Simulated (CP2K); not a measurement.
# CH2BCl2F (SMILES FB(Cl)CCl): levels of theory compared

We compute a comparison of 4 runs (B3LYP/6-31G*, AM1, PM3, GFN2-xTB) of CH2BCl2F. 

Program for the calculation: CP2K 2026.2.

1 further run of the same task is left out (set aside as unsound or not needed).

### Step 1. The structure to begin with

The species is CH2BCl2F (7 atoms), meant as a singlet with charge 0. As SMILES, `FB(Cl)CCl`. The C4–H7 distance was set to 1.414 Å, away from the relaxed value.

Bond lengths: F1–B2 1.315 Å, B2–Cl3 1.747 Å, B2–C4 1.569 Å, C4–Cl5 1.795 Å, C4–H6 1.089 Å. Angles: F1–B2–Cl3 118.1°, F1–B2–C4 120.1°, Cl3–B2–C4 121.8°, B2–C4–Cl5 103.6°, B2–C4–H6 113.2°, Cl5–C4–H6 107.3°. A long bond or contact: C4–H7 1.414 Å.

### Step 2. A single-point energy at B3LYP/6-31G(d) (spherical functions) (run 1)

The input, qs.inp:

```
&GLOBAL
  PROJECT qs
  RUN_TYPE ENERGY
  PRINT_LEVEL MEDIUM
&END

&FORCE_EVAL
  METHOD QS
  &DFT
    BASIS_SET_FILE_NAME ./6_31gs.basis
    POTENTIAL_FILE_NAME POTENTIAL
    CHARGE 0
    MULTIPLICITY 1
    &QS
      METHOD GAPW
      EPS_DEFAULT 1.0E-10
    &END
    &MGRID
      CUTOFF 280
      REL_CUTOFF 50
      NGRIDS 4
    &END
    &POISSON
      PERIODIC NONE
      POISSON_SOLVER MULTIPOLE
    &END
    &SCF
      SCF_GUESS ATOMIC
      EPS_SCF 1.0E-07
      MAX_SCF 80
      ADDED_MOS 10
      &DIAGONALIZATION
        ALGORITHM STANDARD
      &END
      &MIXING
        METHOD DIRECT_P_MIXING
        ALPHA 0.4
      &END
    &END
    &XC
      &XC_FUNCTIONAL
        &HYB_GGA_XC_B3LYP
        &END
      &END
      &HF
        FRACTION 0.2
        &SCREENING
          EPS_SCHWARZ 1.0E-10
          SCREEN_ON_INITIAL_P F
        &END
        &INTERACTION_POTENTIAL
          POTENTIAL_TYPE COULOMB
        &END
        &MEMORY
          MAX_MEMORY 1050
        &END
      &END
    &END
    &PRINT
      &MOMENTS
        PERIODIC F
        REFERENCE COM
        MAX_MOMENT 1
      &END
      &MO ON
        ENERGIES T
        OCCUPATION_NUMBERS T
        NDIGITS 6
        &EACH
          QS_SCF 0
        &END
        ADD_LAST NUMERIC
      &END
      &LOWDIN ON
      &END
      &HIRSHFELD OFF
      &END
    &END
  &END
  &SUBSYS
    &CELL
      ABC [angstrom] 10.2 10.6 9.5
      PERIODIC NONE
    &END
    &COORD
      F      1.766298    -0.741349     1.091332
      B      0.671798    -0.720049     0.362732
      Cl     0.068398    -2.236849    -0.260868
      C     -0.039802     0.642951     0.051432
      Cl     0.801598     1.230651    -1.420768
      H      0.107298     1.391151     0.829532
      H     -1.413000     0.526600    -0.263300
    &END
    &TOPOLOGY
      &CENTER_COORDINATES
      &END
    &END
    &KIND F
      BASIS_SET 6-31Gs
      POTENTIAL ALL
      LEBEDEV_GRID 194
      RADIAL_GRID 100
    &END
    &KIND B
      BASIS_SET 6-31Gs
      POTENTIAL ALL
      LEBEDEV_GRID 194
      RADIAL_GRID 100
    &END
    &KIND Cl
      BASIS_SET 6-31Gs
      POTENTIAL ALL
      LEBEDEV_GRID 194
      RADIAL_GRID 100
    &END
    &KIND C
      BASIS_SET 6-31Gs
      POTENTIAL ALL
      LEBEDEV_GRID 194
      RADIAL_GRID 100
    &END
    &KIND H
      BASIS_SET 6-31Gs
      POTENTIAL ALL
      LEBEDEV_GRID 194
      RADIAL_GRID 100
    &END
  &END
&END
```

Command:

```bash
$ OMP_NUM_THREADS=1 cp2k.psmp qs.inp > qs.out
```

Output:

```text
CP2K| version string:                                       CP2K version 2026.2
[...]
 GLOBAL| Method name                                                        CP2K
[...]
 GLOBAL| Run type                                                         ENERGY
[...]
 DFT| Spin restricted Kohn-Sham (RKS) calculation                            RKS
 DFT| Multiplicity                                                             1
[...]
 DFT| Charge                                                                   0
[...]
 FUNCTIONAL| HYB_GGA_XC_B3LYP:
[...]
 QS| Method:                                                                GAPW
[...]
 QS| Density cutoff [a.u.]:                                                140.0
[...]
 QS| Relative density cutoff [a.u.]:                                        25.0
[...]
                             - Atoms:                                          7
[...]
                             - Spherical basis functions:                     82
[...]
 Number of electrons:                                                         56
[...]
     1 P_Mix/Diag. 0.40E+00    8.2     0.80781328     -1085.0211668414 -1.09E+03
[...]
    15 DIIS/Diag.  0.49E-07    1.9     0.00000001     -1084.4555800426  6.82E-13
  *** SCF run converged in    15 steps ***
[...]
  Overlap energy of the core charge distribution:               0.00000842819910
  Self energy of the core charge distribution:               -550.43427482381367
  Core Hamiltonian energy:                                   -548.69471110636914
  Hartree energy:                                             132.72188363336605
  Exchange-correlation energy:                                -11.75093152750160
  Hartree-Fock Exchange energy:                               -14.98953503952070
[...]
 ENERGY| Total FORCE_EVAL ( QS ) energy [hartree]          -1084.455580042632164
[...]
```

It took 37 s on 1 thread of AMD EPYC 7R32 (Zen 2), shared host; peak memory 0.64 GiB.

### Step 3. The energy at AM1 (run 2)

The input, mol.inp:

```
&FORCE_EVAL
  METHOD QUICKSTEP
  &DFT
    &QS
      METHOD AM1
      EPS_DEFAULT 1.0E-10
      &SE
        &COULOMB
          CUTOFF [angstrom] 50
          RC_RANGE [angstrom] 0
        &END COULOMB
        &EXCHANGE
          CUTOFF [angstrom] 50
          RC_RANGE [angstrom] 0
        &END EXCHANGE
      &END SE
    &END QS
    &POISSON
      PERIODIC NONE
      POISSON_SOLVER ANALYTIC
    &END POISSON
    &SCF
      SCF_GUESS ATOMIC
      EPS_SCF 1.0E-07
      MAX_SCF 150
      ADDED_MOS 2
      &DIAGONALIZATION
        ALGORITHM STANDARD
      &END DIAGONALIZATION
      &MIXING
        METHOD DIRECT_P_MIXING
        ALPHA 0.4
      &END MIXING
    &END SCF
    &PRINT
      &MOMENTS
        PERIODIC F
        REFERENCE COM
        MAX_MOMENT 1
      &END MOMENTS
      &MO ON
        ENERGIES T
        OCCUPATION_NUMBERS T
        NDIGITS 6
        &EACH
          QS_SCF 0
        &END EACH
        ADD_LAST NUMERIC
      &END MO
      &HIRSHFELD OFF
      &END HIRSHFELD
    &END PRINT
  &END DFT
  &SUBSYS
    &CELL
      ABC 13.2 13.6 12.5
      PERIODIC NONE
    &END CELL
    &COORD
      UNIT bohr
      F      3.3378195    -1.4009466     2.0623186
      B      1.2695142    -1.3606954     0.6854641
      Cl     0.1292535    -4.2270320    -0.4929691
      C     -0.0752149     1.2150013     0.0971924
      Cl     1.5148007     2.3255933    -2.6848624
      H      0.2027638     2.6288944     1.5675883
      H     -2.6701830     0.9951298    -0.4975649
    &END COORD
    &TOPOLOGY
      &CENTER_COORDINATES
      &END CENTER_COORDINATES
    &END TOPOLOGY
  &END SUBSYS
&END FORCE_EVAL

&GLOBAL
  PROJECT mol
  RUN_TYPE ENERGY
  PRINT_LEVEL MEDIUM
&END GLOBAL
```

Command:

```bash
$ OMP_NUM_THREADS=1 cp2k.psmp -i mol.inp > mol.out 2>&1
```

Output:

```text
CP2K| version string:                                       CP2K version 2026.2
[...]
 GLOBAL| Method name                                                        CP2K
[...]
 GLOBAL| Run type                                                         ENERGY
[...]
                             - Atoms:                                          7
[...]
                             - Spherical basis functions:                     22
[...]
 Number of electrons:                                                         30
[...]
     1 P_Mix/Diag. 0.40E+00    0.0     0.75404203       -48.7098283000 -4.87E+01
[...]
    20 DIIS/Diag.  0.49E-07    0.0     0.00000009       -53.6530272349 -2.06E-13
  *** SCF run converged in    20 steps ***
  Core-core repulsion energy [eV]:                           1952.69793489348240
  Core Hamiltonian energy [eV]:                             -2388.95886818990357
  Two-electron integral energy [eV]:                        -2047.42437171926645
  Electronic energy [eV]:                                   -3412.67105404953691
  Total energy [eV]:                                        -1459.97311915605451
  Atomic reference energy [eV]:                              1455.16046885431820
  Heat of formation [kcal/mol]:                              -110.98236127450205
[...]
 SE_DIPOLE| Moment [Debye]          1.19230455      -0.96007901      -1.08226717
 SE_DIPOLE| Derivative [a.u.]       0.00000000       0.00000000       0.00000000
 ENERGY| Total FORCE_EVAL ( QS ) energy [hartree]            -53.653027234933859
[...]
```

Run time: 0.96 s. Hardware: 1 thread of AMD EPYC 7R32 (Zen 2), shared host; peak memory 0.19 GiB.

### Step 4. The energy at PM3 (run 3)

The input, mol.inp:

```
&FORCE_EVAL
    METHOD Quickstep
    &DFT
        &QS
            METHOD PM3
            EPS_DEFAULT 1.0E-10
            &SE
                &COULOMB
                    CUTOFF [angstrom] 50
                    RC_RANGE [angstrom] 0
                &END COULOMB
                &EXCHANGE
                    CUTOFF [angstrom] 50
                    RC_RANGE [angstrom] 0
                &END EXCHANGE
            &END SE
        &END QS
        &POISSON
            PERIODIC NONE
            POISSON_SOLVER ANALYTIC
        &END POISSON
        &SCF
            SCF_GUESS ATOMIC
            EPS_SCF 1.0E-06
            MAX_SCF 100
            ADDED_MOS 2
            &DIAGONALIZATION
                ALGORITHM STANDARD
            &END DIAGONALIZATION
            &MIXING
                METHOD DIRECT_P_MIXING
                ALPHA 0.4
            &END MIXING
        &END SCF
        &PRINT
            &MOMENTS
                PERIODIC F
                REFERENCE COM
                MAX_MOMENT 1
            &END MOMENTS
            &MO ON
                ENERGIES T
                OCCUPATION_NUMBERS T
                NDIGITS 6
                &EACH
                    QS_SCF 0
                &END EACH
                ADD_LAST NUMERIC
            &END MO
            &HIRSHFELD OFF
            &END HIRSHFELD
        &END PRINT
    &END DFT
    &SUBSYS
        &CELL
            ABC 13.2 13.6 12.5
            PERIODIC NONE
        &END CELL
        &COORD
            F      8.189649     6.481500     7.506050
            B      7.095149     6.502800     6.777450
            Cl     6.491749     4.986000     6.153850
            C      6.383549     7.865800     6.466150
            Cl     7.224949     8.453500     4.993950
            H      6.530649     8.614000     7.244250
            H      5.010351     7.749449     6.151418
        &END COORD
    &END SUBSYS
&END FORCE_EVAL

&GLOBAL
    PROJECT mol
    RUN_TYPE ENERGY
    PRINT_LEVEL MEDIUM
&END GLOBAL
```

Command:

```bash
$ OMP_NUM_THREADS=1 cp2k.psmp mol.inp > mol.out
```

Output:

```text
CP2K| version string:                                       CP2K version 2026.2
[...]
 GLOBAL| Method name                                                        CP2K
[...]
 GLOBAL| Run type                                                         ENERGY
[...]
                             - Atoms:                                          7
[...]
                             - Spherical basis functions:                     22
[...]
 Number of electrons:                                                         30
[...]
     1 P_Mix/Diag. 0.40E+00    0.0     0.81451508       -42.6852889409 -4.27E+01
[...]
    18 DIIS/Diag.  0.29E-06    0.0     0.00000087       -47.1681908189 -6.23E-11
  *** SCF run converged in    18 steps ***
  Core-core repulsion energy [eV]:                           1893.86265582527699
  Core Hamiltonian energy [eV]:                             -2038.84058436440978
  Two-electron integral energy [eV]:                        -2277.06763530731905
  Electronic energy [eV]:                                   -3177.37440201806930
  Total energy [eV]:                                        -1283.51174619279254
  Atomic reference energy [eV]:                              1278.54056785431817
  Heat of formation [kcal/mol]:                              -114.63810493804348
[...]
 SE_DIPOLE| Moment [Debye]          0.80143180      -1.40443358      -1.08592218
 SE_DIPOLE| Derivative [a.u.]       0.00000000       0.00000000       0.00000000
 ENERGY| Total FORCE_EVAL ( QS ) energy [hartree]            -47.168190818915072
[...]
```

It took 0.96 s on 1 thread of AMD EPYC 7R32 (Zen 2), shared host; peak memory 0.19 GiB.

### Step 5. The energy at GFN2-xTB (run 4)

The input, qs.inp:

```
&GLOBAL
    PROJECT qs
    RUN_TYPE ENERGY
    PRINT_LEVEL MEDIUM
&END GLOBAL

&FORCE_EVAL
    METHOD Quickstep
    &DFT
        CHARGE 0
        MULTIPLICITY 1
        ! Quickstep
        &QS
            METHOD XTB
            EPS_DEFAULT 1.0E-10
            &XTB
                GFN_TYPE TBLITE
                &TBLITE
                    METHOD GFN2
                &END TBLITE
                CHECK_ATOMIC_CHARGES F
            &END XTB
        &END QS
        &POISSON
            PERIODIC NONE
            POISSON_SOLVER ANALYTIC
        &END POISSON
        &SCF
            SCF_GUESS ATOMIC
            EPS_SCF 1.0E-07
            MAX_SCF 150
            ADDED_MOS 8
            &DIAGONALIZATION
                ALGORITHM STANDARD
            &END DIAGONALIZATION
            &MIXING
                METHOD DIRECT_P_MIXING
                ALPHA 0.4
            &END MIXING
        &END SCF
        &PRINT
            &MOMENTS
                PERIODIC F
                REFERENCE COM
                MAX_MOMENT 1
            &END MOMENTS
            &MO ON
                ENERGIES T
                OCCUPATION_NUMBERS T
                NDIGITS 6
                &EACH
                    QS_SCF 0
                &END EACH
                ADD_LAST NUMERIC
            &END MO
            &HIRSHFELD OFF
            &END HIRSHFELD
        &END PRINT
    &END DFT
    &SUBSYS
        &CELL
            ABC [angstrom] 15.2 15.6 14.5
            PERIODIC NONE
        &END CELL
        &COORD
            F      1.766298    -0.741349     1.091332
            B      0.671798    -0.720049     0.362732
            Cl     0.068398    -2.236849    -0.260868
            C     -0.039802     0.642951     0.051432
            Cl     0.801598     1.230651    -1.420768
            H      0.107298     1.391151     0.829532
            H     -1.413000     0.526600    -0.263300
        &END COORD
        &TOPOLOGY
            &CENTER_COORDINATES
            &END CENTER_COORDINATES
        &END TOPOLOGY
    &END SUBSYS
&END FORCE_EVAL
```

Command:

```bash
$ OMP_NUM_THREADS=1 cp2k.psmp qs.inp > qs.out
```

Output:

```text
CP2K| version string:                                       CP2K version 2026.2
[...]
 GLOBAL| Method name                                                        CP2K
[...]
 GLOBAL| Run type                                                         ENERGY
[...]
                             - Atoms:                                          7
[...]
                             - Spherical basis functions:                     32
[...]
 Number of electrons:                                                         30
[...]
  *** SCF run converged in    21 steps ***
[...]
  Fermi energy:                                                -0.31153181257643
[...]
 TB_DIPOLE| Moment [Debye]         -1.33029902       0.99220192       1.13898838
 TB_DIPOLE| Derivative [a.u.]       0.00000000       0.00000000       0.00000000
[...]
 ENERGY| Total FORCE_EVAL ( QS ) energy [hartree]            -18.259521651361062
[...]
```

Wall time 0.99 s (1 thread of AMD EPYC 7R32 (Zen 2), shared host); peak memory 0.19 GiB.

### Step 6. The series

| run | level | scheme | iteration cap | energy (Eh) | dipole moment (D) | HOMO energy (eV) | LUMO energy (eV) | wall time |
| --- | --- | --- | --- | --- | --- | --- | --- | --- |
| 1 | B3LYP/6-31G* (spherical functions) | GAPW | 80 | -1084.455580 | 1.76 | -8.27 | -1.30 | 37 s |
| 2 | AM1 | – | 150 | -53.653027 | 1.87 | -11.37 | 0.27 | 0.96 s |
| 3 | PM3 | – | 100 | -47.168191 | 1.95 | -10.72 | -1.16 | 0.96 s |
| 4 | GFN2-xTB | – | 150 | -18.259522 | 2.01 | -11.64 | -7.58 | 0.99 s |

### Step 7. Outcome

```
                                        quantity          value
                             run 4: total energy   -18.25952 Eh
run 4: dipole moment (from atomic charges alone)         2.01 D
                              run 4: HOMO energy      -11.64 eV
                              run 4: LUMO energy       -7.58 eV
                            run 4: HOMO–LUMO gap        4.06 eV
                        run 4: dispersion energy  -11.95 kJ/mol
```

The dipole moment (its size) runs from 1.76 D (B3LYP/6-31G*) to 2.01 D (GFN2-xTB). The two ends differ in method and basis and Hamiltonian. Some of these are taken from atomic charges alone. The HOMO–LUMO gap runs from 4.06 eV (GFN2-xTB) to 11.64 eV (AM1). Force-field and semi-empirical energies have zeros of their own, so their totals don't compare. All runs together took 40 s, the longest 37 s.
